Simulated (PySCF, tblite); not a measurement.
# CH₅As: changes of charge, electronic excitations, part 2 of 2

tblite 0.8.0 and PySCF 2.14.0. Atoms count from 0. The steps go on from the part before.

## 10. Optimising the geometry at PBE0-D3(BJ)/def2-SVP

This step treats CH₅As+ (doublet), labelled `C[AsH2+]` (the label fixes atoms and charge, not where charge and spin sit).

Job settings and geometry (Å):

```
{"job": {"xc": "PBE0", "basis": "def2-SVP", "d3": "d3bj", "grid": 1, "kind": "geom"}, "charge": 1, "multiplicity": 2}
C     -0.837006    -0.120494    -0.078133
As     1.070971     0.065676    -0.477627
H     -1.424590     0.622763    -0.622369
H     -1.194321    -1.121829    -0.330179
H     -0.939458     0.045995     1.002100
H      1.514849     1.407887    -0.000126
H      1.822924    -0.880273     0.398154
```

The program printed:

```text
step   0  E = -2276.01973546  max force = 0.022601
step   1  E = -2276.01617241  max force = 0.025950
step   2  E = -2276.02192725  max force = 0.010857
step   3  E = -2276.02321522  max force = 0.001655
step   4  E = -2276.02327099  max force = 0.000540
step   5  E = -2276.02327806  max force = 0.000277
optimisation converged
```

Run time: 23 s. Hardware: 1 thread of Arm Neoverse N1, shared host.

The steps of the relaxation: (the energy doesn't fall at every step)

```tsv
step	energy from step 0 (eV)	largest force component (eV/Å)
0	0.0000	1.1622
1	0.0970	1.3344
2	-0.0596	0.5583
3	-0.0947	0.0851
4	-0.0962	0.0278
5	-0.0964	0.0142
```

Distances of close pairs at the start and the end, largest changes first:

```tsv
bond	before (Å)	after (Å)	change (Å)
C0–As1	1.958	1.908	-0.050
As1–H5	1.492	1.503	+0.011
As1–H6	1.492	1.503	+0.010
C0–H4	1.098	1.105	+0.007
C0–H3	1.093	1.099	+0.006
C0–H2	1.093	1.099	+0.006
```

The next job starts from the end point, and lists it.

```tsv
at the end point	value
point group (found at 0.08 Å tolerance)	Cs
rotational constants (GHz, main isotopes)	71.444, 9.468, 9.082
⟨S²⟩	0.752
```

## 11. Harmonic vibrations (CH₅As+ (doublet), C[AsH2+]): PBE0-D3(BJ)/def2-SVP

Job settings and geometry (Å):

```
{"job": {"xc": "PBE0", "basis": "def2-SVP", "d3": "d3bj", "grid": 2, "kind": "hessian"}, "charge": 1, "multiplicity": 2}
C      0.007805    -0.142596    -0.864405
As     0.400016     0.224267     0.966198
H      0.310891     0.719906    -1.474404
H      0.549098    -1.048707    -1.170837
H     -1.082776    -0.302521    -0.938549
H     -0.240360     1.482580     1.481233
H      0.067273    -0.910665     1.893506
```

The program printed:

```text
coarse grid: 24872 points
cycle   1  E = -2275.9990902778  dE = -4.762e-01  |g| = 2.256e-01  |ddm| = 1.747e+00
cycle   2  E = -2276.0012642682  dE = -2.174e-03  |g| = 2.468e-01  |ddm| = 5.217e-01
cycle   3  E = -2276.0229866585  dE = -2.172e-02  |g| = 2.093e-02  |ddm| = 2.281e-01
cycle   4  E = -2276.0231877347  dE = -2.011e-04  |g| = 1.303e-02  |ddm| = 3.232e-02
cycle   5  E = -2276.0232723594  dE = -8.462e-05  |g| = 2.348e-03  |ddm| = 1.262e-02
cycle   6  E = -2276.0232774292  dE = -5.070e-06  |g| = 6.456e-04  |ddm| = 4.539e-03
final grid: 51144 points
cycle   7  E = -2276.0232807868  dE = -4.207e-07  |g| = 4.794e-04  |ddm| = 1.474e-03
cycle   8  E = -2276.0232808183  dE = -3.150e-08  |g| = 5.471e-04  |ddm| = 1.150e-03
cycle   9  E = -2276.0232809873  dE = -1.690e-07  |g| = 8.076e-05  |ddm| = 5.443e-04
cycle  10  E = -2276.0232809960  dE = -8.755e-09  |g| = 3.613e-05  |ddm| = 1.619e-04
cycle  11  E = -2276.0232809984  dE = -2.347e-09  |g| = 4.973e-06  |ddm| = 1.313e-04
cycle  12  E = -2276.0232809984  dE = -2.228e-11  |g| = 1.832e-06  |ddm| = 5.864e-06
converged SCF energy = -2276.0232809984

mode    cm-1
  1     162.9
  2     526.5
  3     536.0
  4     628.2
  5     871.7
  6     941.5
  7     943.4
  8    1274.9
  9    1383.7
 10    1408.1
 11    2314.1
 12    2357.3
 13    3047.3
 14    3176.0
 15    3215.4
ZPE 136.296  H(298)-E 149.756  G(298)-E 66.314 kJ/mol  S 279.87 J/(mol K)
```

Wall time 1.7 min (1 thread of Arm Neoverse N1, shared host); peak memory 1 GiB.

Zero-point energy 136.30 kJ/mol (xTB gave 124.88).

## 12. Single point (CH5As): wB97X-D3(BJ)/ma-def2-TZVP

Geometry: PBE0-D3(BJ)/def2-SVP, that of another charge or spin state.

Settings changed since step 11:

```diff
@@ -1,2 +1,2 @@
-{"job": {"xc": "PBE0", "basis": "def2-SVP", "d3": "d3bj", "grid": 2, "kind": "hessian"}, "charge": 1, "multiplicity": 2}
+{"job": {"kind": "sp", "xc": "wB97X", "basis": "ma-def2-TZVP", "d3": "d3bj", "grid": 2}, "charge": 0, "multiplicity": 1}
 C      0.007805    -0.142596    -0.864405
```

The program printed:

```text
coarse grid: 24872 points
cycle   1  E = -2276.9190062045  dE = -7.717e-01  |g| = 3.729e-01  |ddm| = 1.824e+00
cycle   2  E = -2276.9306288709  dE = -1.162e-02  |g| = 2.794e-01  |ddm| = 3.113e-01
cycle   3  E = -2276.9356622863  dE = -5.033e-03  |g| = 2.698e-02  |ddm| = 1.298e-01
cycle   4  E = -2276.9358370567  dE = -1.748e-04  |g| = 7.015e-03  |ddm| = 3.634e-02
cycle   5  E = -2276.9358565691  dE = -1.951e-05  |g| = 1.340e-03  |ddm| = 1.226e-02
cycle   6  E = -2276.9358578275  dE = -1.258e-06  |g| = 3.708e-04  |ddm| = 4.608e-03
final grid: 51144 points
cycle   7  E = -2276.9358701486  dE = -9.734e-08  |g| = 1.938e-04  |ddm| = 1.098e-03
cycle   8  E = -2276.9358701678  dE = -1.914e-08  |g| = 1.359e-04  |ddm| = 4.606e-04
cycle   9  E = -2276.9358701737  dE = -5.936e-09  |g| = 3.446e-05  |ddm| = 1.388e-04
converged SCF energy = -2276.9358701737
```

It took 4.1 s on 1 thread of Arm Neoverse N1, shared host.

## 13. Single point (CH₅As+ (doublet), C[AsH2+]): wB97X-D3(BJ)/ma-def2-TZVP

Geometry: PBE0-D3(BJ)/def2-SVP.

Settings changed since step 12:

```diff
@@ -1,2 +1,2 @@
-{"job": {"kind": "sp", "xc": "wB97X", "basis": "ma-def2-TZVP", "d3": "d3bj", "grid": 2}, "charge": 0, "multiplicity": 1}
+{"job": {"kind": "sp", "xc": "wB97X", "basis": "ma-def2-TZVP", "d3": "d3bj", "grid": 2}, "charge": 1, "multiplicity": 2}
 C      0.007805    -0.142596    -0.864405
```

The program printed:

```text
final grid: 51144 points
cycle   1  E = -2276.6281721922  dE = -2.919e-02  |g| = 1.472e-01  |ddm| = 3.996e-01
cycle   2  E = -2276.6310912417  dE = -2.919e-03  |g| = 1.401e-01  |ddm| = 1.699e-01
cycle   3  E = -2276.6340703754  dE = -2.979e-03  |g| = 7.829e-03  |ddm| = 5.779e-02
cycle   4  E = -2276.6341229817  dE = -5.261e-05  |g| = 2.355e-03  |ddm| = 1.195e-02
cycle   5  E = -2276.6341328182  dE = -9.836e-06  |g| = 1.024e-03  |ddm| = 6.526e-03
cycle   6  E = -2276.6341339642  dE = -1.146e-06  |g| = 3.652e-04  |ddm| = 1.398e-03
cycle   7  E = -2276.6341342038  dE = -2.395e-07  |g| = 1.204e-04  |ddm| = 6.770e-04
cycle   8  E = -2276.6341342395  dE = -3.571e-08  |g| = 2.707e-05  |ddm| = 3.339e-04
cycle   9  E = -2276.6341342417  dE = -2.170e-09  |g| = 8.391e-06  |ddm| = 8.227e-05
converged SCF energy = -2276.6341342417
```

Wall time 8.1 s (1 thread of Arm Neoverse N1, shared host).

## 14. Changes of charge: wB97X-D3(BJ)/ma-def2-TZVP

This step combines the energies above: geometries from PBE0-D3(BJ)/def2-SVP, zero-point and thermal terms from PBE0-D3(BJ)/def2-SVP.

Job settings and geometry (Å):

```
{"job": {"kind": "rx", "dirs": [1], "geom": {"xc": "PBE0", "basis": "def2-SVP", "d3": "d3bj", "grid": 1}, "hess": 1, "level": {"xc": "wB97X", "basis": "ma-def2-TZVP", "d3": "d3bj"}}, "charge": 0, "multiplicity": 1}
C     -0.773509    -0.108865    -0.055944
As     1.099364     0.031042    -0.660263
H     -1.375952     0.625018    -0.609624
H     -1.146438    -1.113024    -0.302430
H     -0.888308     0.066174     1.021173
H      1.404532     1.326539     0.087808
H      1.687013    -0.816968     0.465254
```

Output (the driver's rows laid out field by field):

```text
ionisation and electron attachment, wB97X-D3(BJ)/ma-def2-TZVP // PBE0-D3(BJ)/def2-SVP

row 1
  change                  oxidation
  charge                  1
  multiplicity            2
  vertical_ev             9.7237
  vertical_s2             0.753
  formula                 CH5As
  smiles                  C[AsH2+]
  kept                    yes
  pieces                  1
  point_group             Cs
  adiabatic_electronic_ev 8.999
  adiabatic_ev            8.9825
  free_energy_ev          8.9622
  s2                      0.752
  bonds_moved             0 1 1.973 1.908; 1 6 1.527 1.503; 1 5 1.527 1.503; 0 4 1.097 1.105
  spin_on                 1 As 0.909
  charge_moved            1 As 0.569; 5 H 0.117; 6 H 0.117
  vertical_back_ev        8.2107
  relaxation_parent_ev    0.7884
  relaxation_ion_ev       0.7247
  reorganisation_ev       1.5131
```

It took 3.6 min on 1 thread of Arm Neoverse N1, shared host.

Energy taken up on oxidation, or given off on reduction (eV; adiabatic with zero-point energy):

```tsv
change	product	vertical	adiabatic	free energy	reorganisation	⟨S²⟩
oxidation (multiplicity 2)	C[AsH2+]	9.72	8.98	8.96	1.51	0.75
```

On oxidation to multiplicity 2 charge changes most on As1 (+0.57 e), H5 (+0.12 e), H6 (+0.12 e); the spin sits on As1 (0.91); the bond C0–As1 goes from 1.973 to 1.908 Å.

## 15. Electronic excitations: TDDFT CAM-B3LYP/def2-SVPD

Job settings and geometry (Å):

```
{"job": {"kind": "uv", "xc": "CAM-B3LYP", "basis": "def2-SVPD", "nstates": 6, "ntriplets": 0}, "charge": 0, "multiplicity": 1}
C     -0.773509    -0.108865    -0.055944
As     1.099364     0.031042    -0.660263
H     -1.375952     0.625018    -0.609624
H     -1.146438    -1.113024    -0.302430
H     -0.888308     0.066174     1.021173
H      1.404532     1.326539     0.087808
H      1.687013    -0.816968     0.465254
```

With the program's defaults for keys left out, this is: TDDFT CAM-B3LYP/def2-SVPD, vertical, gas phase, core orbitals frozen in the response.

The program printed:

```text
coarse grid: 24872 points
cycle   1  E = -2276.7554417731  dE = -8.825e-01  |g| = 2.476e-01  |ddm| = 2.793e+00
cycle   2  E = -2276.7599565912  dE = -4.515e-03  |g| = 1.987e-01  |ddm| = 4.802e-01
cycle   3  E = -2276.7658912813  dE = -5.935e-03  |g| = 2.327e-02  |ddm| = 2.004e-01
cycle   4  E = -2276.7660443086  dE = -1.530e-04  |g| = 7.297e-03  |ddm| = 4.240e-02
cycle   5  E = -2276.7660624567  dE = -1.815e-05  |g| = 1.554e-03  |ddm| = 1.104e-02
cycle   6  E = -2276.7660630709  dE = -6.142e-07  |g| = 4.277e-04  |ddm| = 2.807e-03
final grid: 51144 points
cycle   7  E = -2276.7660478750  dE = -5.787e-08  |g| = 3.717e-04  |ddm| = 1.737e-03
cycle   8  E = -2276.7660478834  dE = -8.408e-09  |g| = 3.537e-04  |ddm| = 9.750e-04
cycle   9  E = -2276.7660478986  dE = -1.525e-08  |g| = 1.572e-05  |ddm| = 4.143e-04
cycle  10  E = -2276.7660478988  dE = -1.810e-10  |g| = 6.780e-06  |ddm| = 5.566e-05
converged SCF energy = -2276.7660478988

Static polarisability (au): isotropic 46.851, principal 43.598 43.651 53.305

Singlet excitations
state   eV       nm        f      main configurations
  1   6.2768    197.5   0.06937   H->L 0.94
  2   6.8946    179.8   0.14123   H->L+1 0.96
  3   6.9345    178.8   0.08093   H->L+2 0.95
  4   8.3385    148.7   0.02543   H->L+3 0.51, H-1->L 0.33
  5   8.5609    144.8   0.01249   H-2->L 0.73, H-1->L+2 0.19
  6   8.5761    144.6   0.02119   H-1->L 0.52, H->L+4 0.25, H->L+3 0.15
```

It took 7.6 s on 1 thread of Arm Neoverse N1, shared host.

Frontier orbitals and where they lie:

```tsv
orbital	eV	atoms
HOMO−3	-13.15	C0 48 %, H4 26 %, H3 8 %
HOMO−2	-11.04	As1 38 %, H6 21 %, H5 21 %
HOMO−1	-10.84	C0 36 %, As1 33 %, H5 8 %
HOMO	-8.52	As1 66 %, C0 14 %, H6 8 %
LUMO	0.95	As1 35 %, C0 27 %, H5 9 %
LUMO+1	1.67	As1 50 %, H6 14 %, H5 14 %
LUMO+2	1.79	As1 62 %, H5 14 %, H6 14 %
```

With each of the 6 states as a Gaussian band of 0.4 eV half-width at 1/e, the curve within the window shown has maxima at 180 nm (ε 9,200), 147 nm (ε 2,200) L/(mol cm). Beyond the last state computed it falls off for lack of states. The curve at chosen wavelengths:

nm, ε (L/mol/cm) and a bar:
```
      140        930 ##
      143       1725 #####
      146       2189 ######
      149       2005 ######
      152       1380 ####
      156        574 #
      159        277 
      162        319 
      165        843 ##
      168       2085 ######
      171       4107 #############
      174       6496 #####################
      177       8435 ###########################
      181       9182 ##############################
      184       8359 ###########################
      187       6970 #######################
      190       5625 ##################
      193       4615 ###############
      196       3910 ############
      199       3340 ##########
      202       2773 ########
      206       1979 ######
      209       1416 ####
      212        943 ##
      215        586 #
      218        341
```

Further results of this job:

```tsv
property	computed
dipole moment (D)	0.89
polarisability (Å³)	6.94
HOMO–LUMO gap (eV)	9.47
−ε(HOMO) (eV)	8.52
```

## 16. Spectra of the species

Settings changed since step 15:

```diff
@@ -1,2 +1,2 @@
-{"job": {"kind": "uv", "xc": "CAM-B3LYP", "basis": "def2-SVPD", "nstates": 6, "ntriplets": 0}, "charge": 0, "multiplicity": 1}
+{"job": {"kind": "rx", "dirs": [1], "geom": {"xc": "PBE0", "basis": "def2-SVP", "d3": "d3bj", "grid": 1}, "hess": 1, "level": {"xc": "wB97X", "basis": "ma-def2-TZVP", "d3": "d3bj"}, "spectra": true}, "charge": 0, "multiplicity": 1}
 C     -0.773509    -0.108865    -0.055944
```

The program printed:

```text
uv C[AsH2] +0: TDDFT CAM-B3LYP/def2-SVPD, vertical, gas phase, core orbitals frozen in the response
```

It took 7.7 s on 1 thread of Arm Neoverse N1, shared host.

This step only lists the spectra that were run on the species above.

## 17. What came out

The summary covers parts 1 to 2.

| quantity | value |
| --- | --- |
| strongest single infrared mode (GFN2-xTB) | 1922 cm⁻¹, 963 km/mol |
| zero-point energy (GFN2-xTB) | 31.4 kcal/mol |
| point group | Cs |
| rotational constants (main isotopes) | 64.79, 8.84, 8.81 GHz |
| ionisation energy (wB97X-D3(BJ)/ma-def2-TZVP) | vertical 9.72 eV, adiabatic 8.98 eV |
| lowest singlet (CAM-B3LYP/def2-SVPD) | 6.28 eV (198 nm), f = 0.069 |
| brightest single state of those computed | state 2, 6.89 eV, f = 0.141 |

What this shows: All 15 modes are real, so the xTB geometry is a minimum. The strongest single mode, at 1922 cm⁻¹, moves mainly H5 and H6. GFN2-xTB is a fitted tight-binding method: band positions and strengths are rough. Its intensities can rank the bands wrongly. The optimisation took 3 steps and gained 0.024 eV; among the close pairs (by a distance rule), As1–H6 changed most, from 1.502 to 1.527 Å (PBE0/def2-SVP). Steps that list no spin-orbit terms leave them out, which matters at and beside the heavy atoms. At wB97X-D3(BJ)/ma-def2-TZVP, relaxation with the zero-point term after oxidation moves the energy taken up from 9.72 eV (vertical) to 8.98 eV (adiabatic, with zero-point energy). The lowest singlet, at 6.28 eV, is HOMO→LUMO 0.94 and is bright; of the 6 states computed, the strongest absorption comes from state 2 at 6.89 eV.
